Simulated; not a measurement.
**Te3PdBr: a trial structure relaxed**

Aim: relax a trial structure of Te3PdBr and see where it ends.

Computed with an electronic-structure code (DFT PBE, scalar-relativistic, plane waves, PAW, unless a step's input says otherwise).

## (1) Starting point

The structure is cubic, space group Pm-3m (No. 221). The conventional cell has a = 5.290 Å, b = 5.290 Å, c = 5.290 Å, α = 90.00°, β = 90.00°, γ = 90.00°. Te (site symmetry 4/mmm) has 2 Br at 2.64 Å and 8 Te at 3.74 Å and 4 Pd at 3.74 Å as nearest neighbours. Pd (site symmetry m-3m) is surrounded by 12 Te at 3.74 Å. Br (site symmetry m-3m) has 6 Te at 2.64 Å as nearest neighbours.

Structure file:

```
Te Pd Br
1.0
     5.28984    0.00000    0.00000
     0.00000    5.28984    0.00000
     0.00000    0.00000    5.28984
Te Pd Br
3 1 1
Cartesian
  2.6449 0.0000 0.0000
  0.0000 2.6449 0.0000
  0.0000 0.0000 2.6449
  2.6449 2.6449 2.6449
  0.0000 0.0000 0.0000
```

Recipe of the guess: random cell by space group and Wyckoff sites (Pm-3m, No. 221). The dimensions are guesses.

## (2) A first look at the guess

input.yaml

```yaml
crystal:
  lattice:
    - [5.28984015, 0.0, 0.0]
    - [0.0, 5.28984015, 0.0]
    - [0.0, 0.0, 5.28984015]
  atoms:
    - { symbol: Te, position: [0.5, 0.0, 0.0] }
    - { symbol: Te, position: [0.0, 0.5, 0.0] }
    - { symbol: Te, position: [0.0, 0.0, 0.5] }
    - { symbol: Pd, position: [0.5, 0.5, 0.5] }
    - { symbol: Br, position: [0.0, 0.0, 0.0] }
basis:
  ecutwfc: 420
kpoints:
  mp_grid: { grid: [4, 4, 4] }
hamiltonian:
  xc: pbe
scf:
  occupations: { method: gaussian, width: 0.1 }
  lower_state_search: "off"
output:
  forces: true
  stress: true
  eigenvalues: true
```

The run is started by

```
$ dft run input.yaml --threads 1 --pin off --max-ram 2048MiB --backend cpu --events-out ev --progress --plain --runs-dir out
```

Output (excerpt; [...] marks lines left out):

```text
Warning: RAYON_NUM_THREADS=1 ignored (pool sized by the plan → 1); use --threads N
[...]
Pseudopotentials: kind: paw
Pseudopotential: Te, paw, valence charge 16, recommended cutoff 420 eV (normal), Te.paw
Pseudopotential: Pd, paw, valence charge 18, recommended cutoff 420 eV (normal), Pd.paw
Pseudopotential: Br, paw, valence charge 7, recommended cutoff 420 eV (normal), Br.paw
Functional definition: PBE
[...]
Crystal: 5 atoms, lattice volume = 148.022 Å³
Basis set: ecut = 420 eV, 2945 PW (Γ), exchange–correlation on 72×72×72 points (8 copies of the dense FFT grid, shifted against one another)
Bands: 44, of which v1, the nominal top of the filled ones, is band 37 counted from 1 (36 counted from 0)
Symmetry: 48 space group operations
Space group: Pm-3m (ITA 221), of the structure as read, at distance tolerance 5.3e-5 Å
k-points: 10 of 64
[...]
SCF iter   1: F=—  HF=-30690.478990 eV  |F-HF|=—  |Δ(HF+E_count)|=         —  Δρ=6.95e-3  dr2=1.11e-1  ethr=1.77e-3  ⟨swp⟩=8.0  Hψ=1877  notcnv=0
[...]
SCF iter   7: F=-30690.465470 eV  HF=-30690.465470 eV  |F-HF|=4.14e-8  |Δ(HF+E_count)|=   9.78e-7  Δρ=5.02e-6  dr2=6.48e-8  ethr=1.37e-10  ⟨swp⟩=8.1  Hψ=2231  notcnv=0
[...]
SCF converged after 7 iterations
Free energy (F): -30690.465470 eV
[...]
E sigma→0 (E₀):  -30690.451658 eV
Entropy (-TS):   -0.027624 eV (-5.525 meV/atom)
Fermi energy:    8.890488 eV
[...]
--- Forces (eV/Å), atoms counted from 1 ---
  atom   1  Te     0.00000000    -0.00000000    -0.00000000
  atom   2  Te     0.00000000    -0.00000000    -0.00000000
  atom   3  Te     0.00000000     0.00000000    -0.00000000
  atom   4  Pd     0.00000000    -0.00000000    -0.00000000
  atom   5  Br     0.00000000    -0.00000000    -0.00000000
[...]
--- Stress (GPa, compression-positive) ---
        5.252070       0.000000       0.000000
        0.000000       5.252070       0.000000
        0.000000       0.000000       5.252070
  P = ⅓ Tr σ = 5.2521 GPa (52.521 kbar)
--- Band table (eV; the first three rows and the last of 10) ---
[...]
```

Run time: 3.4 s. Hardware: 1 thread of Arm Neoverse V2, shared host; peak memory 0.39 GiB.

Read-out: pressure 5.3 GPa, largest force 0.00 eV/Å, gap on this mesh none (metal). A guess like this is first relaxed loosely on the coarse mesh.

## (3) Spin check on a coarse mesh

input.yaml: that of step 2 with these lines changed.

```diff
@@ -9,3 +9,3 @@
     - { symbol: Te, position: [0.0, 0.0, 0.5] }
-    - { symbol: Pd, position: [0.5, 0.5, 0.5] }
+    - { symbol: Pd, position: [0.5, 0.5, 0.5], spin: 1.0 }
     - { symbol: Br, position: [0.0, 0.0, 0.0] }
@@ -24 +24,4 @@
   eigenvalues: true
+  populations: true
+magnetization:
+  spin_polarized: true
```

The run is started by

```
$ dft run input.yaml --threads 1 --pin off --max-ram 2048MiB --backend cpu --events-out ev --progress --plain --runs-dir out
```

Output (excerpt; [...] marks lines left out):

```text
[...]
SCF converged after 17 iterations
Magnetization: -0.0000 μB (36.5000 up, 36.5000 down)
Absolute magnetization: 0.0000 μB (∫|ρ↑−ρ↓|, with the PAW one-centre terms)
Spin contamination: 0.0000 ħ² per cell (⟨S²⟩ above its minimum at these occupations)
Per-site moments (μB) at R_I (Å): [(-9.130088688958522e-7, 1.0910295309375), (-9.130088683973685e-7, 1.0910295309375), (-9.130088688909828e-7, 1.0910295309375), (-9.812102923696875e-8, 1.542948759601369), (1.6650039188243406e-7, 1.0910295309375)]
Free energy (F): -30690.465470 eV
[...]
E sigma→0 (E₀):  -30690.451658 eV
Entropy (-TS):   -0.027624 eV (-5.525 meV/atom)
Fermi energy:    8.890429 eV
[...]
--- Forces (eV/Å), atoms counted from 1 ---
  atom   1  Te     0.00000000    -0.00000000     0.00000000
  atom   2  Te     0.00000000    -0.00000000     0.00000000
  atom   3  Te     0.00000000     0.00000000    -0.00000000
  atom   4  Pd     0.00000000    -0.00000000    -0.00000000
  atom   5  Br    -0.00000000     0.00000000    -0.00000000
[...]
--- Stress (GPa, compression-positive) ---
        5.252044       0.000000       0.000000
        0.000000       5.252044       0.000000
        0.000000       0.000000       5.252044
  P = ⅓ Tr σ = 5.2520 GPa (52.520 kbar)
--- Band table (eV; the first three rows and the last of 20) ---
[...]
--- Löwdin populations: 5 sites ---
  site symbol       q [e]    m [muB]
     0     Te     16.1587    -0.0000
     1     Te     16.1587    -0.0000
     2     Te     16.1587    -0.0000
     3     Pd     17.4949    -0.0000
     4     Br      6.5889     0.0000
  spilling = 0.006027 (of n_electrons = 73.000000)
```

Run time: 14 s. Hardware: 1 thread of Arm Neoverse V2, shared host; peak memory 0.45 GiB.

Site by site:

```tsv
atom	Löwdin electrons
Te1	16.16
Te2	16.16
Te3	16.16
Pd4	17.49
Br5	6.59
```

The Löwdin counts miss 0.44 of the 73 electrons, which the atomic orbitals do not span, so they are no charges.

The same cell is solved with trial moments on Pd. The largest site moment that stays is 0.00 μB and the cell's total 0.00 μB. The workflow keeps spin only above 0.25 μB on a site, so the next run goes without spin.

## (4) Rough relaxation on the coarse mesh

input.yaml: that of step 3 with these lines changed.

```diff
@@ -9,3 +9,3 @@
     - { symbol: Te, position: [0.0, 0.0, 0.5] }
-    - { symbol: Pd, position: [0.5, 0.5, 0.5], spin: 1.0 }
+    - { symbol: Pd, position: [0.5, 0.5, 0.5] }
     - { symbol: Br, position: [0.0, 0.0, 0.0] }
@@ -24,4 +24,6 @@
   eigenvalues: true
-  populations: true
-magnetization:
-  spin_polarized: true
+relax:
+  adjacent_minimum: "off"
+  f_tol: 0.04
+  max_steps: 70
+  cell: { stress_tol: 0.4 }
```

The run is started by

```
$ dft run input.yaml --threads 1 --pin off --max-ram 2048MiB --backend cpu --events-out ev --progress --plain --runs-dir out
```

Output (excerpt; [...] marks lines left out):

```text
Warning: RAYON_NUM_THREADS=1 ignored (pool sized by the plan → 1); use --threads N
[...]
[... 5 set-up lines as earlier in the session ...]
[...]
Crystal: 5 atoms, lattice volume = 148.022 Å³
Basis set: ecut = 420 eV, 2945 PW (Γ), exchange–correlation on 72×72×72 points (8 copies of the dense FFT grid, shifted against one another)
Bands: 44, of which v1, the nominal top of the filled ones, is band 37 counted from 1 (36 counted from 0)
[... 2 set-up lines as earlier in the session ...]
k-points: 10 of 64
[...]
       -0.052422       0.000000      -0.000000
        0.000000      -0.052422      -0.000000
       -0.000000      -0.000000      -0.052422
  P = ⅓ Tr σ = -0.0524 GPa (-0.524 kbar)
--- Band table (eV; the first three rows and the last of 10) ---
[...]
--- Relaxed structure (2 steps of the walk, 2 accepted, 1 SCFs on fresh bases) ---
  F+E_penalty+E_count = -30690.74368241 eV   max|allowed force component| = 2.618e-29 eV/Å   (the final SCF, on the basis selected at the relaxed cell)
  cell:  # Å, volume = 167.5228 Å³
    - [5.512619494214158, -3.057413786714737e-33, -2.0543252740130515e-33]
    - [-3.057413786714737e-33, 5.512619494214158, 0.0]
    - [-2.0543252740130515e-33, 0.0, 5.512619494214158]
  atoms:
    - { symbol: Te, position: [0.5, -9.903001414387316e-34, 2.912647474819799e-35] }
    - { symbol: Te, position: [1.2427295892564473e-33, 0.5, 2.9126474748197986e-35] }
    - { symbol: Te, position: [1.9223473333810673e-33, -1.6505002357312188e-34, 0.5] }
    - { symbol: Pd, position: [0.5, 0.5, 0.5] }
    - { symbol: Br, position: [-5.1650948553471104e-33, 1.26214723908858e-34, 7.767059932852796e-35] }
```

Run time: 13 s. Hardware: 1 thread of Arm Neoverse V2, shared host; peak memory 0.42 GiB.

Step by step:

```csv
step,energy from step 1 (eV/cell),largest force component (eV/Å),pressure (GPa),volume (Å³)
1,0.0000,0.0000,5.25,148.02
2,-0.2760,0.0000,-0.04,167.52
3,-0.2782,0.0000,-0.05,167.52
```

Step 1 is the start. Step 3 repeats the geometry before it on a plane-wave basis chosen anew for that cell, so its energy need not be comparable with the rows above.

|  | before | after | change |
| --- | --- | --- | --- |
| a (Å) | 5.290 | 5.513 | +4.2 % |
| b (Å) | 5.290 | 5.513 | +4.2 % |
| c (Å) | 5.290 | 5.513 | +4.2 % |
| volume (Å³/atom) | 29.60 | 33.50 | +13.2 % |
| shortest distance (Å) | 2.645 | 2.756 | +4.2 % |
| space group (0.01 Å) | Pm-3m | Pm-3m | same |

The run keeps the 48 symmetry operations of the start, so it could not have lowered the symmetry.

## (5) Spin check on a coarse mesh

input.yaml

```yaml
crystal:
  lattice:
    - [5.5126194942, 0.0, 0.0]
    - [0.0, 5.5126194942, 0.0]
    - [0.0, 0.0, 5.5126194942]
  atoms:
    - { symbol: Te, position: [0.5, 0.0, 0.0] }
    - { symbol: Te, position: [0.0, 0.5, 0.0] }
    - { symbol: Te, position: [0.0, 0.0, 0.5] }
    - { symbol: Pd, position: [0.5, 0.5, 0.5], spin: 1.0 }
    - { symbol: Br, position: [0.0, 0.0, 0.0] }
basis:
  ecutwfc: 420
kpoints:
  mp_grid: { grid: [4, 4, 4] }
hamiltonian:
  xc: pbe
scf:
  occupations: { method: gaussian, width: 0.1 }
  lower_state_search: "off"
output:
  forces: true
  stress: true
  eigenvalues: true
  populations: true
magnetization:
  spin_polarized: true
```

The run is started by

```
$ dft run input.yaml --threads 1 --pin off --max-ram 2048MiB --backend cpu --events-out ev --progress --plain --runs-dir out
```

Output (excerpt; [...] marks lines left out):

```text
[...]
SCF converged after 20 iterations
Magnetization: -0.0000 μB (36.5000 up, 36.5000 down)
Absolute magnetization: 0.0000 μB (∫|ρ↑−ρ↓|, with the PAW one-centre terms)
Spin contamination: 0.0000 ħ² per cell (⟨S²⟩ above its minimum at these occupations)
Per-site moments (μB) at R_I (Å): [(-1.5828740425938224e-6, 1.13697777067875), (-1.5828740427321899e-6, 1.13697777067875), (-1.582874042580613e-6, 1.13697777067875), (-2.0528608168906814e-6, 1.607929383410615), (1.7517282963639416e-7, 1.13697777067875)]
Free energy (F): -30690.743682 eV
[...]
E sigma→0 (E₀):  -30690.728368 eV
Entropy (-TS):   -0.030629 eV (-6.126 meV/atom)
Fermi energy:    7.112210 eV
[...]
--- Forces (eV/Å), atoms counted from 1 ---
  atom   1  Te    -0.00000000    -0.00000000     0.00000000
  atom   2  Te     0.00000000     0.00000000    -0.00000000
  atom   3  Te     0.00000000     0.00000000     0.00000000
  atom   4  Pd     0.00000000    -0.00000000     0.00000000
  atom   5  Br    -0.00000000     0.00000000    -0.00000000
[...]
--- Stress (GPa, compression-positive) ---
       -0.052419       0.000000      -0.000000
        0.000000      -0.052419       0.000000
        0.000000       0.000000      -0.052419
  P = ⅓ Tr σ = -0.0524 GPa (-0.524 kbar)
--- Band table (eV; the first three rows and the last of 20) ---
[...]
--- Löwdin populations: 5 sites ---
  site symbol       q [e]    m [muB]
     0     Te     16.1597    -0.0000
     1     Te     16.1597    -0.0000
     2     Te     16.1597    -0.0000
     3     Pd     17.4918    -0.0000
     4     Br      6.6650     0.0000
  spilling = 0.004990 (of n_electrons = 73.000000)
```

Wall time 19 s (1 thread of Arm Neoverse V2, shared host); peak memory 0.48 GiB.

Per atom:

```tsv
atom	Löwdin electrons
Te1	16.16
Te2	16.16
Te3	16.16
Pd4	17.49
Br5	6.67
```

The Löwdin counts miss 0.36 of the 73 electrons, which the atomic orbitals do not span, so they are no charges.

The same cell is solved with trial moments on Pd. The largest site moment that stays is 0.00 μB and the cell's total 0.00 μB. The workflow keeps spin only above 0.25 μB on a site, so the next run goes without spin.

## (6) Relaxation on the finer mesh

The end of the coarse run is made exact in the group found at a tolerance of 0.06 Å and reduced to its primitive cell.

input.yaml

```yaml
crystal:
  lattice:
    - [5.5126194942, 0.0, 0.0]
    - [0.0, 5.5126194942, 0.0]
    - [0.0, 0.0, 5.5126194942]
  atoms:
    - { symbol: Te, position: [0.5, 0.0, 0.0] }
    - { symbol: Te, position: [0.0, 0.5, 0.0] }
    - { symbol: Te, position: [0.0, 0.0, 0.5] }
    - { symbol: Pd, position: [0.5, 0.5, 0.5] }
    - { symbol: Br, position: [0.0, 0.0, 0.0] }
basis:
  ecutwfc: 420
kpoints:
  mp_grid: { grid: [8, 8, 8] }
hamiltonian:
  xc: pbe
scf:
  occupations: { method: gaussian, width: 0.1 }
output:
  forces: true
  stress: true
  eigenvalues: true
relax:
  adjacent_minimum: "off"
  f_tol: 0.01
  max_steps: 80
  cell: { stress_tol: 0.05 }
```

The run is started by

```
$ dft run input.yaml --threads 1 --pin off --max-ram 2048MiB --backend cpu --events-out ev --progress --plain --runs-dir out
```

Output (excerpt; [...] marks lines left out):

```text
Warning: RAYON_NUM_THREADS=1 ignored (pool sized by the plan → 1); use --threads N
[...]
[... 5 set-up lines as earlier in the session ...]
[...]
Crystal: 5 atoms, lattice volume = 167.523 Å³
Basis set: ecut = 420 eV, 3239 PW (Γ), exchange–correlation on 80×80×80 points (8 copies of the dense FFT grid, shifted against one another)
Bands: 44, of which v1, the nominal top of the filled ones, is band 37 counted from 1 (36 counted from 0)
[... 1 set-up line as earlier in the session ...]
Space group: Pm-3m (ITA 221), of the structure as read, at distance tolerance 5.5e-5 Å
k-points: 35 of 512
[...]
        0.009761      -0.000000      -0.000000
       -0.000000       0.009761      -0.000000
       -0.000000      -0.000000       0.009761
  P = ⅓ Tr σ = 0.0098 GPa (0.098 kbar)
--- Band table (eV; the first three rows and the last of 35) ---
[...]
--- Relaxed structure (3 steps of the walk, 3 accepted, 1 SCFs on fresh bases) ---
  F+E_penalty+E_count = -30690.45947717 eV   max|allowed force component| = 1.887e-29 eV/Å   (the final SCF, on the basis selected at the relaxed cell)
  cell:  # Å, volume = 173.3163 Å³
    - [5.575448720326701, -6.740754805355324e-34, -2.5679065925163143e-34]
    - [-6.740754805355324e-34, 5.575448720326701, 0.0]
    - [-2.5679065925163143e-34, 0.0, 5.575448720326701]
  atoms:
    - { symbol: Te, position: [0.5, 1.910603369298707e-37, -1.8196222571811098e-37] }
    - { symbol: Te, position: [2.947788056615135e-36, 0.5, -5.458866771543363e-37] }
    - { symbol: Te, position: [3.675636959492887e-36, -5.3678856585783915e-37, 0.5] }
    - { symbol: Pd, position: [0.5, 0.5, 0.5] }
    - { symbol: Br, position: [3.675636959506129e-36, 6.459659012675231e-37, -3.6392445143622426e-37] }
```

Run time: 64 s. Hardware: 1 thread of Arm Neoverse V2, shared host; peak memory 0.52 GiB.

The steps of the relaxation:

| step | E - E(step 1) (eV/cell) | largest force component (eV/Å) | pressure (GPa) | volume (Å³) |
| --- | --- | --- | --- | --- |
| 1 | 0.0000 | 0.0000 | 1.06 | 167.52 |
| 2 | -0.0172 | 0.0000 | 0.23 | 172.02 |
| 3 | -0.0180 | 0.0000 | 0.01 | 173.32 |
| 4 | -0.0188 | 0.0000 | 0.01 | 173.32 |

Step 1 is the start. Step 4 repeats the geometry before it on a plane-wave basis chosen anew for that cell, so its energy need not be comparable with the rows above.

|  | before | after | change |
| --- | --- | --- | --- |
| a (Å) | 5.513 | 5.575 | +1.1 % |
| b (Å) | 5.513 | 5.575 | +1.1 % |
| c (Å) | 5.513 | 5.575 | +1.1 % |
| volume (Å³/atom) | 33.50 | 34.66 | +3.5 % |
| shortest distance (Å) | 2.756 | 2.788 | +1.1 % |
| space group (0.01 Å) | Pm-3m | Pm-3m | same |

Forces and stress were held to the start's 48 operations: a distortion of lower symmetry was not tested.

## (7) What came out

```
                              quantity                                                                      value
symmetry at the end (tolerance 0.05 Å)                                                space group Pm-3m (No. 221)
                     conventional cell  a = 5.575 Å, b = 5.575 Å, c = 5.575 Å, α = 90.00°, β = 90.00°, γ = 90.00°
                                volume                                                              34.66 Å³/atom
              energy over the elements                                                              +1.10 eV/atom
                       gap on the mesh                                                               none (metal)
```

The space group Pm-3m (No. 221) is kept, and the volume per atom grows by 17.1 % from the first guess. The formation energy is positive, so the separate elements lie lower. No finished test with a distortion of lower symmetry is shown, so the end may be a saddle point. Spin-orbit coupling is left out for Te. A spin-polarised run here lost its starting moments, which speaks against magnetism, though one start doesn't rule it out. Other magnetic orders were not searched.
